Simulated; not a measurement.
# Cl2FHOZr: molecular dynamics

The plan is to follow the molecule's vibrations and see whether its bonds hold. The start is relaxed first. Runs: 100 steps of 0.25 fs at constant energy, with velocities drawn for 1500 K; 40 steps of 2.5 fs under a Nosé-Hoover thermostat at 300 K; 40 steps of 2.5 fs at constant energy (fourth-order Milne integrator), with velocities drawn for 700 K.

All numbers below are computed with an electronic-structure code (RKS PBE/def2-SVP).

### Step 1. The structure to begin with

Bond lengths: Zr1–Cl2 2.520 Å, Zr1–O3 2.070 Å, O3–H4 1.010 Å, Zr1–F5 1.979 Å, Zr1–Cl6 2.518 Å. Angles: Cl2–Zr1–O3 109.4°, Cl2–Zr1–F5 109.5°, Cl2–Zr1–Cl6 109.5°, O3–Zr1–F5 109.5°, O3–Zr1–Cl6 109.5°, F5–Zr1–Cl6 109.5°, Zr1–O3–H4 109.5°.

Coordinates:

```xyz
6

Zr    0.0000    0.0000    0.0000
Cl    0.0000    0.0000    2.5200
O     1.9520    0.0000   -0.6893
H     2.2684   -0.9521   -0.8060
F    -0.9326    1.6157   -0.6593
Cl   -1.1869   -2.0563   -0.8392
```

### Step 2. Preparing the start

input.yaml reads:

```yaml
crystal:
  periodic: [false, false, false]
  atoms:
    - { symbol: Zr, position_ang: [0.0, 0.0, 0.0] }
    - { symbol: Cl, position_ang: [0.0, 0.0, 2.52] }
    - { symbol: O, position_ang: [1.952, 0.0, -0.6893] }
    - { symbol: H, position_ang: [2.2684, -0.9521, -0.806] }
    - { symbol: F, position_ang: [-0.9326, 1.6157, -0.6593] }
    - { symbol: Cl, position_ang: [-1.1869, -2.0563, -0.8392] }
basis:
  gaussian: { orbitals: def2-SVP }
hamiltonian:
  xc: pbe
relax:
  f_tol: 0.02
  max_steps: 40
```

Started as:

```sh
> dft run input.yaml --threads 1 --pin off --max-ram 2048MiB --backend cpu --events-out ev --progress --plain --runs-dir out
```

The log of the run, cut to the lines that bear on the results:

```text
Warning: RAYON_NUM_THREADS=1 ignored (pool sized by the plan → 1); use --threads N
[...]
Functional definition: PBE
[...]
1017 factors; their error is unknown
[...]
mean field -31087.75961951 eV, -1142.4540939767 hartree, gradient 4.0e-5 eV, S^2 0.000000; 0 other end points of the search recorded, 0 dependent functions left out
[...]
reference -31087.75970006 eV, -1142.4540969370 hartree; 32, 32 occupied and 68, 68 virtual orbitals, 1017 factors
relax step   1: F+E_penalty+E_count = -31087.75961951 eV  Δ(F+E_penalty+E_count) = +0.000e0 eV  max|allowed force component| = 2.244e0 eV/Å  Δτ_max = 0.0000 Å  (29 SCF iters, accepted)
[...]
relax step   3: F+E_penalty+E_count = -31088.45016397 eV  Δ(F+E_penalty+E_count) = -9.384e-2 eV  max|allowed force component| = 6.308e-1 eV/Å  Δτ_max = 0.0554 Å  (31 SCF iters, accepted)
[...]
relax step   5: F+E_penalty+E_count = -31088.49478010 eV  Δ(F+E_penalty+E_count) = -1.800e-2 eV  max|allowed force component| = 1.041e0 eV/Å  Δτ_max = 0.1831 Å  (33 SCF iters, accepted)
[...]
relax step   7: F+E_penalty+E_count = -31088.55959422 eV  Δ(F+E_penalty+E_count) = -8.526e-3 eV  max|allowed force component| = 1.050e-1 eV/Å  Δτ_max = 0.0893 Å  (28 SCF iters, accepted)
[...]
relax step   9: F+E_penalty+E_count = -31088.56156629 eV  Δ(F+E_penalty+E_count) = -2.112e-4 eV  max|allowed force component| = 2.187e-2 eV/Å  Δτ_max = 0.0136 Å  (28 SCF iters, accepted)
[...]
relax step  10: F+E_penalty+E_count = -31088.56161692 eV  Δ(F+E_penalty+E_count) = -5.064e-5 eV  max|allowed force component| = 1.606e-3 eV/Å  Δτ_max = 0.0054 Å  (29 SCF iters, accepted)
1017 factors; their error is unknown
[...]
mean field -31088.56161692 eV, -1142.4835668381 hartree, gradient 9.4e-6 eV, S^2 0.000000; 1 other end points of the search recorded, 0 dependent functions left out
[...]
reference -31088.56169683 eV, -1142.4835697747 hartree; 32, 32 occupied and 68, 68 virtual orbitals, 1017 factors
Total energy: -31088.56169683 eV, -1142.4835697747 hartree
Atom 0 at    -0.056411    -0.124060     0.030615 Å, force    -0.001295     0.000280     0.000554 eV/Å
Atom 1 at    -0.058046    -0.019306     2.390482 Å, force     0.000095    -0.000316     0.000103 eV/Å
Atom 2 at     1.722084    -0.362487    -0.591325 Å, force     0.001606     0.000056    -0.000782 eV/Å
Atom 3 at     2.628375    -0.483466    -0.908740 Å, force     0.000130    -0.000531     0.000308 eV/Å
Atom 4 at    -0.735073     1.512364    -0.674132 Å, force    -0.000587     0.000810    -0.000304 eV/Å
Atom 5 at    -1.400029    -1.915745    -0.720700 Å, force     0.000051    -0.000300     0.000121 eV/Å
Dipole moment:     0.581474    -0.033453    -0.230498 e Å
```

It took 57 s on 1 thread of Arm Neoverse V1, shared host; peak memory 0.15 GiB.

The steps of the relaxation:

| step | energy from step 1 (eV) | largest force component (eV/Å) |
| --- | --- | --- |
| 1 | 0.0000 | 2.2444 |
| 2 | -0.5967 | 1.3024 |
| 3 | -0.6905 | 0.6308 |
| 4 | -0.7172 | 0.3515 |
| 5 | -0.7352 | 1.0405 |
| 6 | -0.7914 | 0.1530 |
| 7 | -0.8000 | 0.1050 |
| 8 | -0.8017 | 0.0466 |
| 9 | -0.8019 | 0.0219 |
| 10 | -0.8020 | 0.0016 |

Step 1 is the start.

After: Bond lengths: Zr1–Cl2 2.362 Å, Zr1–O3 1.899 Å, O3–H4 0.968 Å, Zr1–F5 1.907 Å, Zr1–Cl6 2.362 Å. Angles: Cl2–Zr1–O3 109.5°, Cl2–Zr1–F5 109.3°, Cl2–Zr1–Cl6 110.5°, O3–Zr1–F5 108.7°, O3–Zr1–Cl6 109.5°, F5–Zr1–Cl6 109.3°, Zr1–O3–H4 180.0°.

### Step 3. Run 1

100 steps of 0.25 fs at constant energy, with velocities drawn for 1500 K, from the relaxed start. H is given a mass of 2.014 u.

input.yaml reads:

```yaml
crystal:
  periodic: [false, false, false]
  atoms:
    - { symbol: Zr, position_ang: [-0.056411, -0.12406, 0.030615] }
    - { symbol: Cl, position_ang: [-0.058046, -0.019306, 2.390482] }
    - { symbol: O, position_ang: [1.722084, -0.362487, -0.591325] }
    - { symbol: H, position_ang: [2.628375, -0.483466, -0.90874] }
    - { symbol: F, position_ang: [-0.735073, 1.512364, -0.674132] }
    - { symbol: Cl, position_ang: [-1.400029, -1.915745, -0.7207] }
basis:
  gaussian: { orbitals: def2-SVP }
hamiltonian:
  xc: pbe
md:
  timestep: 0.25
  n_steps: 100
  ensemble: nve
  temperature: 1500.0
  initial_velocities: maxwell_boltzmann
  seed: 716204
  masses: [{ species: H, mass: 2.014 }]
```

Started as:

```sh
> dft run input.yaml --threads 1 --pin off --max-ram 2048MiB --backend cpu --events-out ev --progress --plain --runs-dir out
```

The log of the run, cut to the lines that bear on the results:

```text
Warning: RAYON_NUM_THREADS=1 ignored (pool sized by the plan → 1); use --threads N
[...]
Functional definition: PBE
[...]
1017 factors; their error is unknown
[...]
mean field -31088.56159572 eV, -1142.4835660587 hartree, gradient 2.9e-5 eV, S^2 0.000000; 0 other end points of the search recorded, 0 dependent functions left out
[...]
reference -31088.56167585 eV, -1142.4835690035 hartree; 32, 32 occupied and 68, 68 virtual orbitals, 1017 factors
md step     0: t =     0.00 fs  T =  1500.0 K  F+E_penalty+E_count = -31088.56159572 eV  E_kin = 0.775560 eV  conserved = -31087.78603572 eV  (27 SCF iters)
[...]
md step    12: t =     3.00 fs  T =  1047.2 K  F+E_penalty+E_count = -31088.32662849 eV  E_kin = 0.541437 eV  conserved = -31087.78519185 eV  (29 SCF iters)
[...]
md step    24: t =     6.00 fs  T =  1301.3 K  F+E_penalty+E_count = -31088.45850143 eV  E_kin = 0.672807 eV  conserved = -31087.78569435 eV  (30 SCF iters)
[...]
md step    36: t =     9.00 fs  T =   927.9 K  F+E_penalty+E_count = -31088.26484934 eV  E_kin = 0.479758 eV  conserved = -31087.78509181 eV  (30 SCF iters)
[...]
md step    48: t =    12.00 fs  T =  1208.9 K  F+E_penalty+E_count = -31088.41105203 eV  E_kin = 0.625025 eV  conserved = -31087.78602692 eV  (29 SCF iters)
md step    49: t =    12.25 fs  T =  1207.0 K  F+E_penalty+E_count = -31088.41007004 eV  E_kin = 0.624088 eV  conserved = -31087.78598241 eV  (30 SCF iters)
```

### Step 4. More of the same log: dynamics from the start

Output, continued, cut to the lines that bear on the results:

```text
md step    50: t =    12.50 fs  T =  1191.1 K  F+E_penalty+E_count = -31088.40178041 eV  E_kin = 0.615869 eV  conserved = -31087.78591147 eV  (30 SCF iters)
[...]
md step    62: t =    15.50 fs  T =   727.6 K  F+E_penalty+E_count = -31088.16138081 eV  E_kin = 0.376216 eV  conserved = -31087.78516457 eV  (24 SCF iters)
[...]
md step    74: t =    18.50 fs  T =  1104.7 K  F+E_penalty+E_count = -31088.35699288 eV  E_kin = 0.571200 eV  conserved = -31087.78579331 eV  (30 SCF iters)
[...]
md step    86: t =    21.50 fs  T =   745.5 K  F+E_penalty+E_count = -31088.17040367 eV  E_kin = 0.385457 eV  conserved = -31087.78494679 eV  (31 SCF iters)
[...]
md step    98: t =    24.50 fs  T =  1132.5 K  F+E_penalty+E_count = -31088.37156691 eV  E_kin = 0.585567 eV  conserved = -31087.78600026 eV  (29 SCF iters)
[...]
md step    99: t =    24.75 fs  T =  1115.9 K  F+E_penalty+E_count = -31088.36290488 eV  E_kin = 0.576980 eV  conserved = -31087.78592494 eV  (30 SCF iters)
[...]
md step   100: t =    25.00 fs  T =  1086.6 K  F+E_penalty+E_count = -31088.34765774 eV  E_kin = 0.561823 eV  conserved = -31087.78583454 eV  (29 SCF iters)
Total energy: -31088.34773664 eV, -1142.4757068824 hartree
Atom 0 at    -0.113705    -0.083937     0.011819 Å, force     0.718738     0.303838    -0.410193 eV/Å
Atom 1 at     0.084795    -0.052897     2.304550 Å, force    -0.274502     0.084599     1.005158 eV/Å
Atom 2 at     1.708445    -0.530638    -0.333694 Å, force     1.137871    -0.233384    -0.386415 eV/Å
Atom 3 at     2.640694    -0.887022    -0.331042 Å, force    -1.319453     0.540934    -0.028674 eV/Å
Atom 4 at    -0.859850     1.556531    -0.676017 Å, force     0.241317    -0.138378     0.013012 eV/Å
Atom 5 at    -1.323113    -1.910256    -0.734483 Å, force    -0.503971    -0.557609    -0.192888 eV/Å
Dipole moment:     0.506761    -0.086291    -0.123657 e Å
```

Run time: 8 min. Hardware: 1 thread of Arm Neoverse V1, shared host; peak memory 0.14 GiB.

### Step 5. What the atoms did

The trajectory, every 4 steps (energies from step 0):

| time (fs) | T (K) | potential energy change (meV/atom) | total energy change (meV/atom) |
| --- | --- | --- | --- |
| 0.0 | 1500 | 0.0 | 0.00 |
| 1.0 | 1397 | 9.0 | 0.06 |
| 2.0 | 1195 | 26.4 | 0.11 |
| 3.0 | 1047 | 39.2 | 0.14 |
| 4.0 | 1030 | 40.6 | 0.14 |
| 5.0 | 1142 | 30.9 | 0.11 |
| 6.0 | 1301 | 17.2 | 0.06 |
| 7.0 | 1359 | 12.1 | 0.00 |
| 8.0 | 1197 | 26.2 | 0.03 |
| 9.0 | 928 | 49.5 | 0.16 |
| 10.0 | 877 | 53.9 | 0.17 |
| 11.0 | 1075 | 36.6 | 0.05 |
| 12.0 | 1209 | 25.1 | 0.00 |
| 13.0 | 1125 | 32.4 | 0.05 |
| 14.0 | 925 | 49.6 | 0.11 |
| 15.0 | 763 | 63.6 | 0.14 |
| 16.0 | 730 | 66.5 | 0.14 |
| 17.0 | 838 | 57.2 | 0.12 |
| 18.0 | 1024 | 41.1 | 0.07 |
| 19.0 | 1149 | 30.2 | 0.01 |
| 20.0 | 1070 | 37.1 | 0.01 |
| 21.0 | 829 | 57.9 | 0.13 |
| 22.0 | 739 | 65.8 | 0.19 |
| 23.0 | 931 | 49.1 | 0.07 |
| 24.0 | 1121 | 32.7 | 0.00 |
| 25.0 | 1087 | 35.7 | 0.03 |

time (fs), T (K) and a bar:
```
      0.0       1500 ##############################
      1.0       1397 ##########################
      2.2       1149 ################
      3.2       1029 ############
      4.2       1048 ############
      5.5       1224 ###################
      6.5       1353 ########################
      7.5       1306 ######################
      8.8        987 ##########
      9.8        858 #####
     10.8       1019 ###########
     12.0       1209 ###################
     13.0       1125 ###############
     14.2        877 ######
     15.2        741 
     16.2        744 #
     17.5        928 ########
     18.5       1105 ###############
     19.5       1140 ################
     20.8        890 ######
     21.8        731 
     22.8        869 #####
     24.0       1121 ###############
     25.0       1087 ##############
```

### Step 6. Frames from the trajectory

Extended XYZ, with forces in eV/Å:

```xyz
6
time_fs=3.0 T=1047 dE=0.2350
Zr   -0.069   -0.117    0.029    0.675   -0.363   -0.067
Cl   -0.040   -0.024    2.375   -0.048    0.021    0.229
O     1.728   -0.387   -0.559    3.265   -0.489   -1.066
H     2.739   -0.550   -0.874   -3.612    0.584    1.125
F    -0.746    1.507   -0.669   -0.145    0.381   -0.167
Cl   -1.388   -1.912   -0.721   -0.134   -0.135   -0.053
6
time_fs=6.2 T=1332 dE=0.0872
Zr   -0.083   -0.109    0.028    1.651   -0.751   -0.232
Cl   -0.020   -0.029    2.359   -0.100    0.042    0.427
O     1.751   -0.415   -0.529    0.557   -0.051   -0.227
H     2.704   -0.596   -0.788   -1.586    0.306    0.427
F    -0.759    1.502   -0.665   -0.272    0.698   -0.303
Cl   -1.375   -1.909   -0.722   -0.250   -0.243   -0.093
6
time_fs=9.5 T=860 dE=0.3319
Zr   -0.094   -0.103    0.026    2.421   -1.009   -0.377
Cl   -0.001   -0.033    2.344   -0.145    0.057    0.596
O     1.774   -0.444   -0.499   -6.889    1.593    1.476
H     2.619   -0.635   -0.688    5.300   -1.186   -1.192
F    -0.773    1.502   -0.663   -0.343    0.878   -0.380
Cl   -1.363   -1.906   -0.723   -0.344   -0.333   -0.124
6
time_fs=12.5 T=1191 dE=0.1598
Zr   -0.102   -0.098    0.024    2.496   -1.020   -0.386
Cl    0.017   -0.037    2.332   -0.174    0.069    0.783
O     1.766   -0.463   -0.466   -0.640    0.210    0.033
H     2.707   -0.707   -0.632   -0.894    0.243    0.150
F    -0.787    1.505   -0.662   -0.352    0.945   -0.413
Cl   -1.353   -1.904   -0.724   -0.437   -0.447   -0.167
6
time_fs=15.5 T=728 dE=0.4002
Zr   -0.108   -0.093    0.022    2.305   -0.846   -0.397
Cl    0.034   -0.042    2.322   -0.198    0.077    0.931
O     1.752   -0.480   -0.432    2.452   -0.625   -0.481
H     2.777   -0.773   -0.575   -3.768    1.085    0.523
F    -0.803    1.513   -0.663   -0.287    0.845   -0.376
Cl   -1.344   -1.903   -0.726   -0.504   -0.536   -0.199
6
time_fs=18.8 T=1133 dE=0.1900
Zr   -0.112   -0.090    0.019    2.118   -0.538   -0.479
Cl    0.052   -0.046    2.313   -0.227    0.082    0.994
O     1.749   -0.502   -0.398   -0.158    0.127   -0.154
H     2.690   -0.798   -0.491   -1.073    0.355    0.097
F    -0.822    1.526   -0.667   -0.133    0.540   -0.252
Cl   -1.335   -1.904   -0.728   -0.527   -0.567   -0.206
6
time_fs=22.0 T=739 dE=0.3947
Zr   -0.114   -0.087    0.015    1.701   -0.147   -0.523
Cl    0.069   -0.050    2.307   -0.255    0.083    0.993
O     1.742   -0.522   -0.365   -6.279    2.275    0.093
H     2.578   -0.815   -0.403    5.282   -1.811   -0.272
F    -0.842    1.541   -0.671    0.066    0.156   -0.097
Cl   -1.328   -1.907   -0.731   -0.514   -0.555   -0.195
6
time_fs=25.0 T=1087 dE=0.2139
Zr   -0.114   -0.084    0.012    0.719    0.304   -0.410
Cl    0.085   -0.053    2.305   -0.275    0.085    1.005
O     1.708   -0.531   -0.334    1.138   -0.233   -0.386
H     2.641   -0.887   -0.331   -1.319    0.541   -0.029
F    -0.860    1.556   -0.676    0.241   -0.138    0.013
Cl   -1.323   -1.910   -0.735   -0.504   -0.558   -0.193
```

Reading of run 1. The temperature starts at 1500 K and averages 948 K in the second half, where it ranges from 724 to 1191 K. About half is expected from a start at a minimum: kinetic energy passes into potential energy until both shares match. The total energy strays from its start by at most 0.19 meV/atom, 0.2 % of the mean kinetic energy, which is good for a step of 0.25 fs. The bonding pattern survives the run.

(Continued in part 2 of 2.)
